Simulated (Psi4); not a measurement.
**CH2BrCl (bromochloromethane): r2SCAN/def2-SVPD**

Aim: the vertical ionisation energy of CH2BrCl (bromochloromethane) at r2SCAN/def2-SVPD, from 2 runs. 

The calculation is run with Psi4 1.11.

16 further runs of the same task are left out: 16 that didn't finish.

## Step 1: The structure to begin with

CH2BrCl has 5 atoms, charge 0, and is taken as a singlet. SMILES: `ClCBr`. Geometry: relaxed at PBE0-D4/def2-TZVP.

Bond lengths: Cl1–C2 1.755 Å, C2–Br3 1.930 Å, C2–H4 1.085 Å, C2–H5 1.085 Å. Angles: Cl1–C2–Br3 113.3°, Cl1–C2–H4 108.8°, Cl1–C2–H5 108.8°, Br3–C2–H4 107.1°, Br3–C2–H5 107.1°, H4–C2–H5 111.8°.

## Step 2: Energy and forces at r2SCAN/def2-SVPD

input.json

```json
{
  "schema_name": "qcschema_input",
  "schema_version": 1,
  "molecule": {
    "schema_name": "qcschema_molecule",
    "schema_version": 2,
    "symbols": ["Cl", "C", "Br", "H", "H"],
    "geometry": [-3.05221005, 0.29969167, 0.98061668, 0.00090707, 0.0931257, -0.29963497, 2.48017105, -1.1378041, 2.07490039, 0.60115967, 1.96454038, -0.88216195, -0.03004665, -1.21955365, -1.87372014],
    "molecular_charge": 0,
    "molecular_multiplicity": 1,
    "fix_symmetry": "c1",
    "fix_com": true,
    "fix_orientation": true
  },
  "driver": "gradient",
  "model": {
    "method": "r2scan",
    "basis": "def2-SVPD"
  },
  "keywords": {
    "reference": "rks",
    "puream": true,
    "e_convergence": 1e-09,
    "d_convergence": 1e-08,
    "scf_type": "pk",
    "dft_radial_points": 99,
    "dft_spherical_points": 590,
    "scf_properties": ["WIBERG_LOWDIN_INDICES", "LOWDIN_CHARGES", "MULLIKEN_CHARGES"]
  }
}
```

Launch:

```
$ psi4 --qcschema input.json -n 1 --memory 2200MB
```

stdout:

```text
[...]
  Running in c1 symmetry.
[...]
  Nuclear repulsion =  219.356437136673151
[...]
  Multiplicity = 1
[...]
  Nalpha       = 30
  Nbeta        = 30
[...]
    Number of basis functions: 104
[...]
   @RKS iter   1: -3072.75982220338210   -1.15981e+00   1.37774e-02 DIIS/ADIIS
[...]
   @RKS iter  11: -3073.12018930605791   -2.95586e-11   7.89043e-09 DIIS
[...]
    Orbital Energies [Eh]
    ---------------------
    Doubly Occupied:
       1A   -482.176679     2A   -101.198601     3A    -62.285660
       4A    -56.082904     5A    -56.079226     6A    -56.079099
       7A    -10.170781     8A     -9.395579     9A     -8.643569
      10A     -7.147281    11A     -7.136439    12A     -7.135876
      13A     -6.454047    14A     -6.439949    15A     -6.439442
      16A     -2.550851    17A     -2.547319    18A     -2.546945
      19A     -2.536633    20A     -2.536631    21A     -0.860922
      22A     -0.765017    23A     -0.630078    24A     -0.468229
      25A     -0.439432    26A     -0.416070    27A     -0.303187
      28A     -0.300260    29A     -0.275595    30A     -0.271515
[...]
  @RKS Final Energy: -3073.12018930605791
   => Energetics <=
    Nuclear Repulsion Energy =            219.3564371366731507
    One-Electron Energy =               -4706.2076955362108492
    Two-Electron Energy =                1539.3845877191220097
    DFT Exchange-Correlation Energy =    -125.6535186256420076
    Empirical Dispersion Energy =           0.0000000000000000
    VV10 Nonlocal Energy =                  0.0000000000000000
    Total Energy =                      -3073.1201893060579096
[...]
 Multipole Moments:
 ------------------------------------------------------------------------------------
     Multipole            Electronic (a.u.)      Nuclear  (a.u.)        Total (a.u.)
 ------------------------------------------------------------------------------------
 L = 1.  Multiply by 2.5417464519 to convert [e a0] to [Debye]
 Dipole X            :        -35.3648825           35.4949713            0.1300889
 Dipole Y            :         33.5806236          -33.4246442            0.1559794
 Dipole Z            :        -85.3220025           84.7383053           -0.5836972
 Magnitude           :                                                    0.6180252
[...]
  Mulliken Charges: (a.u.)
   Center  Symbol    Alpha    Beta     Spin     Total
       1    CL     8.68364  8.68364  0.00000 -0.36727
       2     C     2.92046  2.92046  0.00000  0.15907
       3    BR    17.55640 17.55640  0.00000 -0.11280
       4     H     0.41975  0.41975  0.00000  0.16050
       5     H     0.41975  0.41975  0.00000  0.16049
   Total alpha = 30.00000, Total beta = 30.00000, Total charge =  0.00000
  Lowdin Charges: (a.u.)
   Center  Symbol    Alpha    Beta     Spin     Total
       1    CL     8.32621  8.32621  0.00000  0.34759
[...]
  -Total Gradient:
     Atom            X                  Y                   Z
    ------   -----------------  -----------------  -----------------
       1        0.006879979389    -0.000708180463    -0.002104957921
       2       -0.001768518438     0.000740561111    -0.001254992795
       3       -0.004335392424     0.001897556179    -0.003333183224
       4       -0.001855557215    -0.005997204921     0.002195128017
       5        0.000126992877     0.004003412427     0.005309415859
[...]
```

The result, in JSON:

```text
{
 "driver": "gradient",
 "model": {
  "method": "r2scan",
  "basis": "def2-SVPD"
 },
 "success": true,
 "return_result": [0.006879979389428692, -0.0007081804629730723, -0.0021049579209144326, -0.001768518438072051, 0.0007405611106326079, -0.0012549927950989137, -0.00433539242444983, 0.0018975561788521986, -0.0033331832240160453, -0.0018555572149196314, -0.005997204921383004, 0.0021951280165357773, 0.00012699287656493374, 0.004003412426685726, 0.005309415859230893],
 "properties": {
  "calcinfo_nbasis": 104,
  "calcinfo_nmo": 104,
  "calcinfo_nalpha": 30,
  "calcinfo_nbeta": 30,
  "calcinfo_natom": 5,
  "nuclear_repulsion_energy": 219.35643713667315,
  "return_energy": -3073.120189306058,
  "return_gradient": [0.006879979389428692, -0.0007081804629730723, -0.0021049579209144326, -0.001768518438072051, 0.0007405611106326079, -0.0012549927950989137, -0.00433539242444983, 0.0018975561788521986, -0.0033331832240160453, -0.0018555572149196314, -0.005997204921383004, 0.0021951280165357773, 0.00012699287656493374, 0.004003412426685726, 0.005309415859230893],
  "scf_one_electron_energy": -4706.207695536211,
  "scf_two_electron_energy": 1539.384587719122,
  "scf_xc_energy": -125.65351862564201,
  "scf_dipole_moment": [0.1300888619912115, 0.15597939323344434, -0.5836972233461637],
  "scf_total_energy": -3073.120189306058,
  "scf_total_gradient": [0.006879979389428692, -0.0007081804629730723, -0.0021049579209144326, -0.001768518438072051, 0.0007405611106326079, -0.0012549927950989137, -0.00433539242444983, 0.0018975561788521986, -0.0033331832240160453, -0.0018555572149196314, -0.005997204921383004, 0.0021951280165357773, 0.00012699287656493374, 0.004003412426685726, 0.005309415859230893],
  "scf_iterations": 11
 }
}
```

Run time: 39 s. Hardware: 1 thread of AMD EPYC 7B13 (Zen 3), shared host; peak memory 1.1 GiB.

## Step 3: The doublet cation

calc.in

```
memory 2200 MB

molecule {
  1 2
  Cl    -1.615160     0.158590     0.518920
  C      0.000480     0.049280    -0.158560
  Br     1.312450    -0.602100     1.097990
  H      0.318120     1.039590    -0.466820
  H     -0.015900    -0.645360    -0.991530
  symmetry c1
  no_reorient
  no_com
}

set globals {
  basis                def2-SVPD
  reference            uks
  puream               true
  e_convergence        1e-09
  d_convergence        1e-08
  scf_type             pk
  dft_radial_points    99
  dft_spherical_points 590
  maxiter              100
}

E, wfn = gradient("r2scan", return_wfn=True)
```

Launch:

```
$ psi4 calc.in calc.out -n 1
```

calc.out (excerpt; [...] marks lines left out):

```text
[...]
  Running in c1 symmetry.
[...]
  Nuclear repulsion =  219.356437009983296
[...]
  Multiplicity = 2
[...]
  Nalpha       = 30
  Nbeta        = 29
[...]
    Number of basis functions: 104
[...]
   @UKS iter   1: -3072.39297487573367   -7.92964e-01   1.33991e-02 ADIIS/DIIS
[...]
   @UKS iter  17: -3072.73071975917082   -3.18323e-12   1.21757e-09 DIIS
[...]
   @S^2 Observed:                7.519136863E-01
[...]
  @UKS Final Energy: -3072.73071975917082
   => Energetics <=
    Nuclear Repulsion Energy =            219.3564370099832956
    One-Electron Energy =               -4690.1638858346141205
    Two-Electron Energy =                1523.3857600041683327
    DFT Exchange-Correlation Energy =    -125.3090309387079060
    Empirical Dispersion Energy =           0.0000000000000000
    VV10 Nonlocal Energy =                  0.0000000000000000
    Total Energy =                      -3072.7307197591708245
[...]
 Multipole Moments:
 ------------------------------------------------------------------------------------
     Multipole            Electronic (a.u.)      Nuclear  (a.u.)        Total (a.u.)
 ------------------------------------------------------------------------------------
 L = 1.  Multiply by 2.5417464519 to convert [e a0] to [Debye]
 Dipole X            :        -35.0053092           35.4949715            0.4896622
 Dipole Y            :         33.1289189          -33.4246442           -0.2957253
 Dipole Z            :        -84.1003785           84.7383052            0.6379267
 Magnitude           :                                                    0.8568390
[...]
  -Total Gradient:
     Atom            X                  Y                   Z
    ------   -----------------  -----------------  -----------------
       1       -0.005582177745    -0.001693449759     0.008991904269
       2        0.017392648114     0.008477375402    -0.038295785814
       3       -0.003126276438    -0.001449938081     0.006646363677
       4       -0.007151145886    -0.014772946989     0.007947048413
       5       -0.002365279580     0.009368933388     0.015465134825
[...]
```

Run time: 82 s. Hardware: 1 thread of AMD EPYC 7B13 (Zen 3), shared host; peak memory 1 GiB.

## Step 4: Results

At r2SCAN/def2-SVPD:

| quantity | value |
| --- | --- |
| singlet CH2BrCl: total energy | -3073.12019 Eh |
| singlet CH2BrCl: dipole moment | 1.57 D |
| singlet CH2BrCl: HOMO energy | -7.39 eV |
| singlet CH2BrCl: LUMO energy | -1.59 eV |
| singlet CH2BrCl: HOMO–LUMO gap | 5.79 eV |
| singlet CH2BrCl: largest force on an atom | 0.372 eV/Å |
| doublet cation: total energy | -3072.73072 Eh |
| doublet cation: HOMO energy (highest over α and β) | -14.09 eV |
| doublet cation: LUMO energy (lowest over α and β) | -13.74 eV |
| doublet cation: ⟨S²⟩ | 0.752 |
| doublet cation: largest force on an atom | 2.206 eV/Å |
| vertical ionisation energy (to the doublet cation) | 10.598 eV |

The vertical ionisation energy comes to 10.60 eV (244 kcal/mol). The largest force (singlet CH2BrCl) is 0.37 eV/Å: the shape isn't a stationary point for this species at this level. −ε(HOMO) before ionisation, 7.39 eV, is 3.21 eV below this ionisation energy. Mulliken charges (singlet CH2BrCl) run from -0.37 on Cl1 to +0.16 on H4; in a basis this large or diffuse they mean little.
